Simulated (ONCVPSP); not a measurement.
# An ONCV potential for phosphorus, from input to tests

Aim: build the potential from the settings below, then test how well it stands in for the atom: other configurations, scattering, ghost states and the plane-wave cutoff that it needs.

Program: ONCVPSP 4.0.1.1 (patched build). Reference atom: PBE, scalar-relativistic, spherical and spin-unpolarised. All values are calculated.

## 1. Starting point

Typed settings, in words:

```json
{
 "element": "phosphorus (P, Z = 15)",
 "type": "optimised norm-conserving Vanderbilt (ONCV)",
 "frozen core": "[Ne]",
 "valence charge": "5",
 "reference configuration": "3s2 3p3",
 "partial waves": "3s: rc 1.25 bohr, ncon 4, nbas 7, qcut 4.1 1/bohr, local; 3p: rc 1.95 bohr, ncon 4, nbas 8, qcut 3.6 1/bohr, 2 projectors, debl 1.3 Ha; d scattering state at 0.13 Ha: rc 1.70 bohr, ncon 4, nbas 8, qcut 5.5 1/bohr, 2 projectors, debl 3.4 Ha",
 "local potential": "the s channel",
 "core correction": "not asked for"
}
```

The outer shells as boxes (Hund's rule for the drawing; the calculation is spin-unpolarised):

```
[Ne] core
3s [↑↓]
3p [↑ ][↑ ][↑ ]
```

## 2. Generation

Contents of P.dat:

```
# ATOM AND REFERENCE CONFIGURATION
# atsym  z   nc   nv     iexc    psfile
  P 15.00    3    2        4      upf
#
#   n    l    f
    1    0    2.00
    2    0    2.00
    2    1    6.00
    3    0    2.00
    3    1    3.00
#
# PSEUDOPOTENTIAL AND OPTIMIZATION
# lmax
    2
#
#   l,   rc,      ep,       ncon, nbas, qcut
    0    1.25    0.00    4    7    4.10
    1    1.95    0.00    4    8    3.60
    2    1.70    0.13    4    8    5.50
#
# LOCAL POTENTIAL
# lloc, lpopt,  rc(5),   dvloc0
    0    5    1.25    0.00
#
# VANDERBILT-KLEINMAN-BYLANDER PROJECTORs
# l, nproj, debl
    0    0    2.20
    1    2    1.30
    2    2    3.40
#
# MODEL CORE CHARGE
# icmod, fcfact, rcfact
    0    0.00    0.00
#
# LOG DERIVATIVE ANALYSIS
# epsh1, epsh2, depsh
   -2.00    5.00    0.02
#
# OUTPUT GRID
# rlmax, drl
    6.00    0.01
#
# TEST CONFIGURATIONS
# ncnf
    4
# nvcnf
#   n    l    f
    2
    3    0    2.00
    3    1    2.00
#
    2
    3    0    2.00
    3    1    1.00
#
    2
    3    0    2.00
    3    1    0.00
#
    2
    3    0    0.00
    3    1    5.00
#
```

Started as:

```
oncvpsp.x < P.dat > P.out
```

What the program wrote to P.out (without the consistency checks and plot data):

```text
ONCVPSP  (Optimized Norm-Conservinng Vanderbilt PSeudopotential)
scalar-relativistic version 4.0.1.1, modified

#   n    l    f        energy (Ha)
    1    0    2.00    -7.6591891E+01
    2    0    2.00    -6.3940627E+00
    2    1    6.00    -4.5750485E+00
    3    0    2.00    -5.1336413E-01
    3    1    3.00    -2.0237180E-01

Reference configufation results
  iterations    26
  all-electron total energy (Ha)   -3.41902143D+02

Begin loop to  construct optimized pseudo wave functions
and semi-local pseudopoentials for all angular momenta

Calculating optimized projector #   1

 for l=   0

    Fraction of norm inside rc  0.173812
    Optimizing pswf for qcut=   4.11 a_B^-1,  ecut=   8.45 Ha
    Residual kinetic energy error=  3.56D-03 Ha

    Energy error per electron        Cutoff
         Ha          eV             Ha
         0.01000     0.27211        6.55
         0.00100     0.02721       35.50
         0.00010     0.00272       75.79
         0.00001     0.00027      108.13

   Wellstate for l =  1  n =  4
     eigenvalue =   1.0976
     asymptotic potential =   1.5976
     half-point radius =  3.2730

Calculating optimized projector #   1

 for l=   1

    Fraction of norm inside rc  0.393222
    Optimizing pswf for qcut=   3.61 a_B^-1,  ecut=   6.51 Ha
    Residual kinetic energy error=  1.04D-04 Ha

    Energy error per electron        Cutoff
         Ha          eV             Ha
         0.01000     0.27211        2.99
         0.00100     0.02721        4.33
         0.00010     0.00272        7.19
         0.00001     0.00027       46.57

Calculating optimized projector #   2

 for l=   1

    Fraction of norm inside rc  0.253343
    Optimizing pswf for qcut=   3.61 a_B^-1,  ecut=   6.51 Ha
    Residual kinetic energy error=  2.87D-04 Ha

    Energy error per electron        Cutoff
         Ha          eV             Ha
         0.01000     0.27211        4.17
         0.00100     0.02721        5.38
         0.00010     0.00272        8.88
         0.00001     0.00027       33.60

   Wellstate for l =  2  n =  3
     eigenvalue =   0.1300
     asymptotic potential =   0.6300
     half-point radius =  9.2755

   Wellstate for l =  2  n =  5
     eigenvalue =   3.5300
     asymptotic potential =   4.0300
     half-point radius =  3.1316

Calculating optimized projector #   1

 for l=   2

    Fraction of norm inside rc  0.056421
    Optimizing pswf for qcut=   5.51 a_B^-1,  ecut=  15.19 Ha
    Residual kinetic energy error=  1.69D-04 Ha

    Energy error per electron        Cutoff
         Ha          eV             Ha
         0.01000     0.27211        5.96
         0.00100     0.02721       11.34
         0.00010     0.00272       17.30
         0.00001     0.00027       71.89

Calculating optimized projector #   2

 for l=   2

    Fraction of norm inside rc  0.163591
    Optimizing pswf for qcut=   5.51 a_B^-1,  ecut=  15.19 Ha
    Residual kinetic energy error=  4.26D-02 Ha

    Energy error per electron        Cutoff
         Ha          eV             Ha
         0.01000     0.27211       19.65
         0.00100     0.02721       73.42
         0.00010     0.00272      101.50
         0.00001     0.00027      113.41

Construct Vanderbilt / Kleinmman-Bylander projectors

B matrix Hermiticity error, ll=   1
   1   2    6.6139E-05

  Orthonormal projector coefficients -2.5538E+00  6.8525E-01

B matrix Hermiticity error, ll=   2
   1   2   -3.7413E-05

  Orthonormal projector coefficients -6.7572E+00 -1.7710E+00

Pseudoatom total energy   -6.403451

Diagnostic tests using Vanderbilt-Kleinman-Bylander pseudopotentials
  1 or more projectors used as specified by nproj input data

   l    rcore       rmatch      e in        delta e   norm test  slope test

   0   1.2529184   1.2909597  -0.5133641   0.0000002   1.0000048   0.9999999

   1   1.9506231   2.0098483  -0.2023718  -0.0000007   1.0000215   1.0000388
   1   1.9506231   2.0098483   1.0976282   0.0000004   1.0001162   1.0001161

   2   1.7100854   1.7620073   0.1300000   0.0000061   1.0000240   1.0000240
   2   1.7100854   1.7620073   3.5300000   0.0000395   1.0001081   1.0001081

 Testing for bound ghosts
   n   l    E NL Schr. Eq   E Basis Diag.   E Cutoff

   2   1       -0.202373       -0.195496     79.16

 Testing for highly-localized positive-energy ghosts
       l    <radius>/rc     E Basis Diag.   E Cutoff

Test configuration 0

   n   l     f        eae           eps        diff
   1   0  2.0000  -76.59189075
   2   0  2.0000   -6.39406272
   2   1  6.0000   -4.57504848
   3   0  2.0000   -0.51336413   -0.51336397    1.59D-07
   3   1  3.0000   -0.20237180   -0.20237252   -7.16D-07

    Total energies and differences
      AE_ref= -3.41902143D+02  AE_tst= -3.41902143D+02  dif=  0.00D+00
      PS_ref= -6.40345064D+00  PS_tst= -6.40345064D+00  dif=  1.78D-15
      PSP excitation error= -1.78D-15

Test configuration 1

   n   l     f        eae           eps        diff
   1   0  2.0000  -76.99054902
   2   0  2.0000   -6.78485345
   2   1  6.0000   -4.96658816
   3   0  2.0000   -0.85579034   -0.85569720    9.31D-05
   3   1  2.0000   -0.52239719   -0.52236651    3.07D-05

    Total energies and differences
      AE_ref= -3.41902143D+02  AE_tst= -3.41544589D+02  dif=  3.58D-01
      PS_ref= -6.40345064D+00  PS_tst= -6.04587775D+00  dif=  3.58D-01
      PSP excitation error= -1.92D-05

Test configuration 2

   n   l     f        eae           eps        diff
   1   0  2.0000  -77.48150135
   2   0  2.0000   -7.25895834
   2   1  6.0000   -5.44219278
   3   0  2.0000   -1.24787342   -1.24728809    5.85D-04
   3   1  1.0000   -0.89209700   -0.89164353    4.53D-04

    Total energies and differences
      AE_ref= -3.41902143D+02  AE_tst= -3.40840950D+02  dif=  1.06D+00
      PS_ref= -6.40345064D+00  PS_tst= -5.34238570D+00  dif=  1.06D+00
      PSP excitation error=  1.28D-04

Test configuration 3

   n   l     f        eae           eps        diff
   1   0  2.0000  -78.05541584
   2   0  2.0000   -7.80532563
   2   1  6.0000   -5.99094681
   3   0  2.0000   -1.67625132   -1.67395906    2.29D-03

    Total energies and differences
      AE_ref= -3.41902143D+02  AE_tst= -3.39748055D+02  dif=  2.15D+00
      PS_ref= -6.40345064D+00  PS_tst= -4.25056651D+00  dif=  2.15D+00
      PSP excitation error=  1.20D-03

Test configuration 4

   n   l     f        eae           eps        diff
   1   0  2.0000  -76.70440325
   2   0  2.0000   -6.50373138
   2   1  6.0000   -4.68380435
   3   1  5.0000   -0.24225487   -0.24214058    1.14D-04

    Total energies and differences
      AE_ref= -3.41902143D+02  AE_tst= -3.41270039D+02  dif=  6.32D-01
      PS_ref= -6.40345064D+00  PS_tst= -5.77156287D+00  dif=  6.32D-01
      PSP excitation error=  2.16D-04
```

Run time: 3.5 s. Hardware: 1 thread of Neoverse-N1, shared host.

All-electron and pseudo partial waves u(r) = r·R(r), from the program's wave files:

```tsv
r (bohr)	3p AE	3p PS
0.098	-0.1273	0.0057
0.195	-0.2577	0.0223
0.292	-0.2966	0.0489
0.390	-0.2583	0.0847
0.488	-0.1726	0.1283
0.585	-0.0651	0.1779
0.682	0.0489	0.2324
0.780	0.1609	0.2904
0.878	0.2641	0.3491
0.975	0.3547	0.4057
1.072	0.4331	0.4591
1.170	0.5001	0.5091
1.268	0.5552	0.5543
1.365	0.5985	0.5935
1.463	0.6318	0.6267
1.560	0.6552	0.6519
1.658	0.6706	0.6691
1.755	0.6785	0.6782
1.852	0.6804	0.6803
1.950	0.6770	0.6770
2.047	0.6693	0.6693
2.145	0.6579	0.6579
2.242	0.6438	0.6438
2.340	0.6273	0.6273
2.438	0.6090	0.6090
2.535	0.5897	0.5896
```

## 3. Transferability, from the output's test configurations

The tests as a table, with energies relative to 3s2 3p3.

```tsv
valence configuration	charge	ΔE all-electron (eV)	error AE − PS (meV)
3s2 3p2	+1	9.730	-0.5
3s2 3p1	+2	28.877	+3.5
3s2 3p0	+3	58.616	+33
3s0 3p5	0	17.200	+5.9
```

## 4. Logarithmic derivatives

Taken from the files of the generation run. The phase is arctan(r·R′/R) of the radial function R, unwrapped, with energies in Ha. A pole is an energy at which the radial function vanishes at the test radius. The pseudo phase is shifted by a multiple of π to meet the all-electron one at the reference energy. Levels narrower than the energy grid can be missing from the poles. The last column is the largest difference on the grid between −0.5 and +0.5 Ha.

| channel | radius (bohr) | reference (Ha) | poles AE | poles PS | window around the reference with phases within 0.05 rad (Ha) | largest difference near zero (rad) |
| --- | --- | --- | --- | --- | --- | --- |
| s | 1.27 | -0.51 | none | 3.94 | below 1.9 | 0.018 |
| p | 1.97 | -0.20 | 1.18 | 1.18 | below 3.1 | 0.000 |
| d | 1.73 | 0.13 | 2.25 | 2.25 | the whole range | 0.000 |

Phases (rad) along the scan:

```tsv
E (Ha)	s AE	s PS	d AE	d PS
-1.98	0.783	0.755	1.181	1.181
-1.62	0.636	0.615	1.129	1.129
-1.26	0.439	0.426	1.056	1.056
-0.90	0.183	0.178	0.943	0.944
-0.54	-0.118	-0.118	0.754	0.754
-0.18	-0.419	-0.422	0.404	0.404
0.18	-0.674	-0.687	-0.187	-0.187
0.54	-0.871	-0.893	-0.772	-0.772
0.90	-1.016	-1.048	-1.117	-1.117
1.26	-1.125	-1.164	-1.309	-1.309
1.62	-1.208	-1.254	-1.429	-1.429
1.98	-1.273	-1.325	-1.516	-1.516
2.34	-1.325	-1.383	-1.588	-1.587
2.70	-1.368	-1.433	-1.655	-1.655
3.06	-1.404	-1.477	-1.729	-1.729
3.42	-1.435	-1.517	-1.825	-1.825
3.78	-1.462	-1.554	-1.974	-1.974
4.14	-1.486	-1.591	-2.273	-2.271
4.50	-1.508	-1.629	-2.976	-2.960
4.86	-1.528	-1.671	-3.818	-3.797
```

## 5. Convergence and ghost test

Read off the output, the cutoffs (Ha) at which the residual kinetic energy of the hardest occupied pseudo-wave falls to 1 and 0.1 mHa per electron: 36 Ha and 76 Ha.

The program's own ghost test: no bound ghost flagged; no localised positive-energy state flagged.

Cutoff (Ha) at which the first wave of each channel reaches a given error (Ha per electron):

```tsv
error	s	p	d
1.0e-02	6.5	3.0	6.0
3.2e-03	9.2	3.7	8.8
1.0e-03	35.5	4.3	11.3
3.2e-04	67.1	5.2	13.9
1.0e-04	75.8	7.2	17.3
3.2e-05	83.1	26.7	44.5
1.0e-05	108.1	46.6	71.9
```

## 6. Results

| quantity | value |
| --- | --- |
| cutoffs for 1 and 0.1 mHa per electron, occupied waves | 36 Ha and 76 Ha |
| bound ghosts | none found |
| GHOST(+) flags | none at low energy |
| largest test error (AE − PS) | +33 meV, for 3s2 3p0 |
| largest phase difference near zero energy, channels read | 0.018 rad |

In words: By total energies transferability is fair: the largest error is 33 meV on 58.6 eV, for 3s2 3p0. That test lies far up in energy; among those under 40 eV, nearer to bonding, the largest error is 5.9 meV. By its cutoff, 36 Ha for the looser tolerance, it is hard. At the looser tolerance the 3s wave is the slowest; 3p needs 4 Ha. No bound ghost shows below the valence levels. Near zero energy the phases of the channels with partial waves agree within 0.018 rad. All of this concerns the isolated atom, not yet a solid.
